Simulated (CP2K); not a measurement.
# GFN1-xTB run of CH2FNOSi (SMILES O=C=N[SiH2]F), part 2 of 2

CP2K 2026.2. The steps go on from the part before.

## Step 3: The distorted shape at the same level

molecule.xyz

```xyz
7

O     -0.427875    -2.998850    -0.450242
C     -0.211364    -1.810901    -0.034007
N     -0.014991    -0.734207     0.009520
Si     0.267209     0.982651     0.159180
F     -0.342202     1.598152    -0.934148
H     -0.603101     1.618579     1.363712
H      1.621786     1.395171     0.255604
```

mol.inp

```
&FORCE_EVAL
  METHOD QS
  &DFT
    CHARGE 0
    MULTIPLICITY 1
    &QS
      METHOD XTB
      EPS_DEFAULT 1.0E-10
      &XTB
        GFN_TYPE 1
        CHECK_ATOMIC_CHARGES F
      &END XTB
    &END QS
    &POISSON
      PERIODIC NONE
      POISSON_SOLVER ANALYTIC
    &END POISSON
    &SCF
      SCF_GUESS ATOMIC
      EPS_SCF 1.0E-07
      MAX_SCF 150
      ADDED_MOS 2
      &DIAGONALIZATION
        ALGORITHM STANDARD
      &END DIAGONALIZATION
      &MIXING
        METHOD BROYDEN_MIXING
        ALPHA 0.3
        NBUFFER 8
      &END MIXING
    &END SCF
    &PRINT
      &MOMENTS
        PERIODIC F
        REFERENCE COM
        MAX_MOMENT 1
      &END MOMENTS
      &MO ON
        ENERGIES T
        OCCUPATION_NUMBERS T
        NDIGITS 6
        &EACH
          QS_SCF 0
        &END EACH
        ADD_LAST NUMERIC
      &END MO
      &HIRSHFELD OFF
      &END HIRSHFELD
    &END PRINT
  &END DFT
  &SUBSYS
    &CELL
      ABC [angstrom] 12.2 14.6 12.3
      PERIODIC NONE
    &END CELL
    &TOPOLOGY
      COORD_FILE_NAME molecule.xyz
      COORD_FILE_FORMAT XYZ
      &CENTER_COORDINATES
      &END CENTER_COORDINATES
    &END TOPOLOGY
  &END SUBSYS
&END FORCE_EVAL
&GLOBAL
  PROJECT_NAME mol
  RUN_TYPE ENERGY
  PRINT_LEVEL MEDIUM
&END GLOBAL
```

Command:

```sh
$ OMP_NUM_THREADS=1 cp2k.psmp mol.inp > mol.out
```

Output:

```text
CP2K| version string:                                       CP2K version 2026.2
 CP2K| Input file name                                                   mol.inp

 GLOBAL| Basis set file name                                           BASIS_SET
 GLOBAL| Potential file name                                           POTENTIAL
 GLOBAL| Coordinate file name                                       molecule.xyz
 GLOBAL| Method name                                                        CP2K
 GLOBAL| Project name                                                        mol
 GLOBAL| Run type                                                         ENERGY
 GLOBAL| FFT library                                                       FFTW3
 GLOBAL| Diagonalization library                                       ScaLAPACK
 GLOBAL| Global print level                                               MEDIUM
 GLOBAL| Total number of message passing processes                             1
 GLOBAL| Number of threads for this process                                    1
 GLOBAL| CPU model name                                                  UNKNOWN

 CELL| Volume [angstrom^3]:                                          2190.876000
 CELL| Vector a [angstrom]:      12.200     0.000     0.000   |a| =    12.200000
 CELL| Vector b [angstrom]:       0.000    14.600     0.000   |b| =    14.600000
 CELL| Vector c [angstrom]:       0.000     0.000    12.300   |c| =    12.300000
 CELL| Angle (b,c), alpha [degree]:                                    90.000000
 CELL| Angle (a,c), beta  [degree]:                                    90.000000
 CELL| Angle (a,b), gamma [degree]:                                    90.000000
 CELL| Numerically orthorhombic:                                             YES
 CELL| Periodicity                                                          NONE

 GENERATE|  Preliminary Number of Bonds generated:                             0
 GENERATE|  Achieved consistency in connectivity generation.

 xTB| Parameter file                                             xTB1_parameters
 xTB| Basis expansion STO-NG                                                   6
 xTB| Basis expansion STO-NG for Hydrogen                                      4
 xTB| Repulsive pair potential accuracy                               0.1000E-09
 xTB| Repulsive enhancement factor                                      0.000000
 xTB| Halogen interaction potential                                            T
 xTB| Halogen interaction potential cutoff radius                         20.000
 xTB| Nonbonded interactions                                                   F
 xTB| vdW potential type:                                              DFTD3(BJ)
 xTB| D3 Dispersion: Parameter                                         dftd3.dat
 xTB| Huckel constants ks kp kd                        1.850     2.250     2.000
 xTB| Huckel constants ksp k2sh                                  2.080     2.850
 xTB| Mataga-Nishimoto exponent                                            2.000
 xTB| Repulsion potential exponent                                         1.500
 xTB| Coordination number scaling kcn(s) kcn(p) kc     0.006    -0.003    -0.005
 xTB| Electronegativity scaling                                           -0.007
 xTB| Halogen potential scaling kxr kx2                          1.300     0.440
 xTB| SCC mixer:                                                       AUTO
 xTB| tblite accuracy:                                                 1.000E+00
 xTB| tblite SCC mixer damping:                                            0.400
 xTB| tblite SCC mixer iterations:                                           250
 xTB| tblite SCC mixer memory:                                               250
 xTB| tblite SCC mixer solver:                                         GVD
 xTB| tblite SCC mixer omega0:                                         1.000E-02
 xTB| tblite SCC mixer min weight:                                     1.000E+00
 xTB| tblite SCC mixer max weight:                                     1.000E+05
 xTB| tblite SCC mixer weight factor:                                  1.000E-02

 vdW POTENTIAL|                                                   Pair Potential
 vdW POTENTIAL|          DFT-D3 (Version 3.1)
 vdW POTENTIAL|          Potential Form: S. Grimme et al, JCP 132: 154104 (2010)
 vdW POTENTIAL|          BJ Damping: S. Grimme et al, JCC 32: 1456 (2011)
 vdW POTENTIAL|          Cutoff Radius [Bohr]:                             15.00
 vdW POTENTIAL|          s6 Scaling Factor:                               1.0000
 vdW POTENTIAL|          a1 Damping Factor:                               0.6300
 vdW POTENTIAL|          s8 Scaling Factor:                               2.4000
 vdW POTENTIAL|          a2 Damping Factor:                               5.0000
 vdW POTENTIAL|          Cutoff for CN calculation:                   0.1000E-05

 ATOMIC KIND INFORMATION

  1. Atomic kind: O                                     Number of atoms:       1

     Orbital Basis Set                                             Oxygen_STO-6G

       Number of orbital shell sets:                                           2
       Number of orbital shells:                                               2
       Number of primitive Cartesian functions:                               12
       Number of Cartesian basis functions:                                    4
       Number of spherical basis functions:                                    4
       Norm type:                                                              2

[... 148 lines left out ...]
  Step     Update method      Time    Convergence         Total energy    Change
[... 43 lines left out ...]
    43 Broy./Diag. 0.30E+00    0.0     0.00000074       -18.1418461005 -4.05E-07
    44 Broy./Diag. 0.30E+00    0.0     0.00000018       -18.1418460425  5.80E-08
    45 Broy./Diag. 0.30E+00    0.0     0.00000068       -18.1418460348  7.74E-09
    46 Broy./Diag. 0.30E+00    0.0     0.00000003       -18.1418462818 -2.47E-07

  *** SCF run converged in    46 steps ***

  Core Hamiltonian energy:                                    -18.45897996201338
  Repulsive potential energy:                                   0.25178565067796
  Electronic energy:                                            0.05607655100334
  DFTB3 3rd order energy:                                       0.01118567524226
  Dispersion energy:                                           -0.00191419666877
  Correction for halogen bonding:                               0.00000000000000

  Total energy:                                               -18.14184628175858

 MULLIKEN POPULATION ANALYSIS

  # Atom   Element   Kind        Atomic population                    Net charge
       1     O          1                 6.503230                     -0.503230
       2     C          2                 3.460030                      0.539970
       3     N          3                 5.273912                     -0.273912
       4     Si         4                 3.511091                      0.488909
       5     F          5                 7.149713                     -0.149713
       6     H          6                 1.071804                     -0.071804
       7     H          6                 1.030218                     -0.030218
 # Total charge                          28.000000                      0.000000

 TB_DIPOLE| Dipole type                                             non-periodic
 TB_DIPOLE| Ref. Point [Bohr]      10.40793339      14.70479206      10.81932800
 TB_DIPOLE| Moment [a.u.]           0.53189359       1.54045140       0.60025202
 TB_DIPOLE| Moment [Debye]          1.35193852       3.91543654       1.52568830
 TB_DIPOLE| Derivative [a.u.]       0.00000000       0.00000000       0.00000000

 MO| EIGENVALUES AND OCCUPATION NUMBERS
 MO|
 MO|  Index      Eigenvalue [a.u.]        Eigenvalue [eV]             Occupation
 MO|      1              -0.904499             -24.612679               2.000000
 MO|      2              -0.814410             -22.161223               2.000000
 MO|      3              -0.778109             -21.173434               2.000000
[... 12 lines of this table left out ...]
 MO|     16              -0.237636              -6.466407               0.000000
 MO| Sum:                                                              28.000000
 MO| E(Fermi):           -0.471311 a.u.        -12.825013 eV
 MO| Band gap:            0.221732 a.u.          6.033626 eV

 ENERGY| Total FORCE_EVAL ( QS ) energy [hartree]            -18.141846281758582

 MEMORY| Estimated peak process memory [MiB]                                 152

 -------------------------------------------------------------------------------
 ----                             MULTIGRID INFO                            ----
 -------------------------------------------------------------------------------
 total grid count     :          6806              cutoff [a.u.]            1.00

 -------------------------------------------------------------------------------
 -                                                                             -
 -                                T I M I N G                                  -
 -                                                                             -
 -------------------------------------------------------------------------------
 SUBROUTINE                       CALLS  ASD         SELF TIME        TOTAL TIME
                                MAXIMUM       AVERAGE  MAXIMUM  AVERAGE  MAXIMUM
 CP2K                                 1  1.0    0.005    0.005    0.146    0.146
 qs_init_subsys                       1  2.0    0.003    0.003    0.082    0.082
 qs_dispersion_pairpot_init           1  3.0    0.069    0.069    0.069    0.069
 qs_energies                          1  2.0    0.000    0.000    0.056    0.056
 scf_env_do_scf                       1  3.0    0.000    0.000    0.052    0.052
 scf_env_do_scf_inner_loop           46  4.0    0.002    0.002    0.052    0.052
 qs_scf_new_mos                      46  5.0    0.000    0.000    0.040    0.040
 calculate_dm_sparse                 47  6.0    0.000    0.000    0.027    0.027
 cp_dbcsr_plus_fm_fm_t               47  7.0    0.000    0.000    0.026    0.026
 dbcsr_multiply_generic              47  8.0    0.001    0.001    0.020    0.020
 make_m2s                            94  9.0    0.001    0.001    0.010    0.010
 eigensolver                         47  6.0    0.003    0.003    0.009    0.009
 qs_ks_update_qs_env                 46  5.0    0.000    0.000    0.007    0.007
 parser_read_line                   733  3.0    0.000    0.000    0.007    0.007
 parser_read_line_low                 7  4.4    0.006    0.006    0.006    0.006
 -------------------------------------------------------------------------------

 -------------------------------------------------------------------------------
```

Run time: 0.4 s. Hardware: 1 thread of Arm Neoverse V1, shared host.

## Step 4: Outcome

The summary covers parts 1 to 2.

Level: GFN1-xTB.

```
                                                  quantity         value
                                 first shape: total energy  -18.22507 Eh
    first shape: dipole moment (from atomic charges alone)        2.53 D
                                  first shape: HOMO energy     -12.69 eV
                                  first shape: LUMO energy      -6.65 eV
                                first shape: HOMO–LUMO gap       6.04 eV
                            first shape: dispersion energy  -5.03 kJ/mol
                             distorted shape: total energy  -18.14185 Eh
distorted shape: dipole moment (from atomic charges alone)        4.41 D
                              distorted shape: HOMO energy     -12.83 eV
                              distorted shape: LUMO energy      -6.79 eV
                            distorted shape: HOMO–LUMO gap       6.03 eV
                        distorted shape: dispersion energy  -5.03 kJ/mol
                    energy change with the atoms displaced      2.265 eV
```

In words: With the atoms displaced the energy rises by 2.26 eV (219 kJ/mol). The first shape isn't relaxed at this level, so the change isn't measured from a minimum. The dipole (first shape) comes from point charges on the atoms alone, without atomic dipoles, so it is partial. The dipole (distorted shape) comes from point charges on the atoms alone, without atomic dipoles, so it is partial.
